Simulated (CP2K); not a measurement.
**SnH3Cl (SMILES [H][Sn]([H])([H])[Cl]): GFN0-xTB**

Aim: the energy difference between two shapes of SnH3Cl at GFN0-xTB, from 2 runs. 

The results are computed with CP2K 2026.2.

1 further run of the same task is left out (set aside as unsound or not needed).

**1. Starting point**

SnH3Cl has 5 atoms, charge 0, and is taken as a singlet. As SMILES, `[H][Sn]([H])([H])[Cl]`. Geometry: a GFN2-xTB relaxation, a rough one for these elements and not checked as a minimum.

Bond lengths: Sn1–Cl2 2.281 Å, Sn1–H3 1.674 Å, Sn1–H4 1.674 Å, Sn1–H5 1.674 Å. Angles: Cl2–Sn1–H3 108.3°, Cl2–Sn1–H4 108.1°, Cl2–Sn1–H5 108.2°, H3–Sn1–H4 110.7°, H3–Sn1–H5 110.8°, H4–Sn1–H5 110.7°.

**2. The energy at GFN0-xTB**

Input file job.inp:

```
&FORCE_EVAL
 METHOD Quickstep
 &DFT
  &QS
   METHOD XTB
   EPS_DEFAULT 1.0E-10
   &XTB
    GFN_TYPE 0
    CHECK_ATOMIC_CHARGES F
   &END XTB
  &END QS
  &POISSON
   PERIODIC NONE
   POISSON_SOLVER ANALYTIC
  &END POISSON
  &SCF
   SCF_GUESS ATOMIC
   EPS_SCF 1.0E-06
   MAX_SCF 150
   ADDED_MOS 2
   &DIAGONALIZATION
    ALGORITHM STANDARD
   &END DIAGONALIZATION
   &MIXING
    METHOD DIRECT_P_MIXING
    ALPHA 0.4
   &END MIXING
   &SMEAR ON
    METHOD FERMI_DIRAC
    ELECTRONIC_TEMPERATURE [K] 300
   &END SMEAR
  &END SCF
  &PRINT
   &MOMENTS
    PERIODIC F
    REFERENCE COM
    MAX_MOMENT 1
   &END MOMENTS
   &MO ON
    ENERGIES T
    OCCUPATION_NUMBERS T
    NDIGITS 6
    &EACH
     QS_SCF 0
    &END EACH
    ADD_LAST NUMERIC
   &END MO
   &HIRSHFELD OFF
   &END HIRSHFELD
  &END PRINT
 &END DFT
 &SUBSYS
  ! vacuum box
  &CELL
   ABC 12.4 12.8 12.8
   PERIODIC NONE
  &END CELL
  &COORD
   SCALED T
   Sn   0.46840121   0.49977617   0.43171641
   Cl   0.46933508   0.49820195   0.60988672
   H    0.59635766   0.50056367   0.39011328
   H    0.40364234   0.60755742   0.39230156
   H    0.40427379   0.39244258   0.39025156
  &END COORD
 &END SUBSYS
&END FORCE_EVAL

&GLOBAL
 PROJECT_NAME job
 RUN_TYPE ENERGY
 PRINT_LEVEL MEDIUM
&END GLOBAL
```

Launch:

```sh
OMP_NUM_THREADS=1 cp2k.psmp -i job.inp > job.out 2>&1
```

Standard output, shortened:

```text
CP2K| version string:                                       CP2K version 2026.2
[...]
 GLOBAL| Method name                                                        CP2K
[...]
 GLOBAL| Run type                                                         ENERGY
[...]
                             - Atoms:                                          5
[...]
                             - Spherical basis functions:                     24
[...]
 Number of electrons:                                                         14
[...]
  Fermi energy:                                                -0.21549554241110
[...]
 TB_DIPOLE| Moment [Debye]         -0.00075568       0.00650448      -1.04963473
 TB_DIPOLE| Derivative [a.u.]       0.00000000       0.00000000       0.00000000
[...]
 ENERGY| Total FORCE_EVAL ( QS ) energy [hartree]             -8.408026092141764
[...]
```

Wall time 0.99 s (1 thread of Intel Xeon 6975P-C (Granite Rapids), shared host); peak memory 0.19 GiB.

**3. The distorted shape at the same level**

Input file job.inp:

```
&FORCE_EVAL
   METHOD QS
   &DFT
      # Quickstep
      &QS
         METHOD XTB
         EPS_DEFAULT 1.0E-10
         &XTB
            GFN_TYPE 0
            CHECK_ATOMIC_CHARGES F
         &END XTB
      &END QS
      # no periodic images
      &POISSON
         PERIODIC NONE
         POISSON_SOLVER ANALYTIC
      &END POISSON
      # SCF settings
      &SCF
         SCF_GUESS ATOMIC
         EPS_SCF 1.0E-06
         MAX_SCF 150
         ADDED_MOS 2
         &DIAGONALIZATION
            ALGORITHM STANDARD
         &END DIAGONALIZATION
         &MIXING
            METHOD DIRECT_P_MIXING
            ALPHA 0.4
         &END MIXING
         &SMEAR ON
            METHOD FERMI_DIRAC
            ELECTRONIC_TEMPERATURE [K] 300
         &END SMEAR
      &END SCF
      &PRINT
         &MOMENTS
            PERIODIC F
            REFERENCE COM
            MAX_MOMENT 1
         &END MOMENTS
         &MO ON
            ENERGIES T
            OCCUPATION_NUMBERS T
            NDIGITS 6
            &EACH
               QS_SCF 0
            &END EACH
            ADD_LAST NUMERIC
         &END MO
         &HIRSHFELD OFF
         &END HIRSHFELD
      &END PRINT
   &END DFT
   # structure
   &SUBSYS
      &CELL
         ABC 12.4 12.9 13
         PERIODIC NONE
      &END CELL
      &COORD
         SCALED T
         Sn   0.46463448   0.50822725   0.42214912
         Cl   0.48174698   0.49425539   0.61446358
         H    0.59591988   0.49434081   0.38553642
         H    0.40600819   0.61129957   0.38757250
         H    0.40408012   0.38870043   0.39796988
      &END COORD
   &END SUBSYS
&END FORCE_EVAL
&GLOBAL
   PROJECT_NAME job
   RUN_TYPE ENERGY
   PRINT_LEVEL MEDIUM
&END GLOBAL
```

Launch:

```sh
OMP_NUM_THREADS=1 cp2k.psmp -i job.inp -o job.out
```

Standard output, shortened:

```text
CP2K| version string:                                       CP2K version 2026.2
[...]
 GLOBAL| Method name                                                        CP2K
[...]
 GLOBAL| Run type                                                         ENERGY
[...]
                             - Atoms:                                          5
[...]
                             - Spherical basis functions:                     24
[...]
 Number of electrons:                                                         14
[...]
  Fermi energy:                                                -0.26047969340026
[...]
 TB_DIPOLE| Moment [Debye]         -0.65007312       1.04713310      -3.56926633
 TB_DIPOLE| Derivative [a.u.]       0.00000000       0.00000000       0.00000000
[...]
 ENERGY| Total FORCE_EVAL ( QS ) energy [hartree]             -8.394401264155626
[...]
```

Wall time 0.88 s (1 thread of Intel Xeon 6975P-C (Granite Rapids), shared host); peak memory 0.18 GiB.

**4. Outcome**

Level: GFN0-xTB.

```
                                                  quantity         value
                                 first shape: total energy   -8.40803 Eh
    first shape: dipole moment (from atomic charges alone)        1.05 D
                                  first shape: HOMO energy     -12.32 eV
                                  first shape: LUMO energy      -4.95 eV
                                first shape: HOMO–LUMO gap       7.37 eV
                            first shape: dispersion energy  -2.46 kJ/mol
                             distorted shape: total energy   -8.39440 Eh
distorted shape: dipole moment (from atomic charges alone)        3.78 D
                              distorted shape: HOMO energy     -12.29 eV
                              distorted shape: LUMO energy      -6.17 eV
                            distorted shape: HOMO–LUMO gap       6.12 eV
                        distorted shape: dispersion energy  -2.42 kJ/mol
                    energy change with the atoms displaced      0.371 eV
```

**Reading.** With the atoms displaced the energy rises by 0.37 eV (35.8 kJ/mol). The first shape isn't relaxed at this level, so the change isn't measured from a minimum. The dipole (first shape) comes from point charges on the atoms alone, without atomic dipoles, so it is partial. The dipole (distorted shape) comes from point charges on the atoms alone, without atomic dipoles, so it is partial.
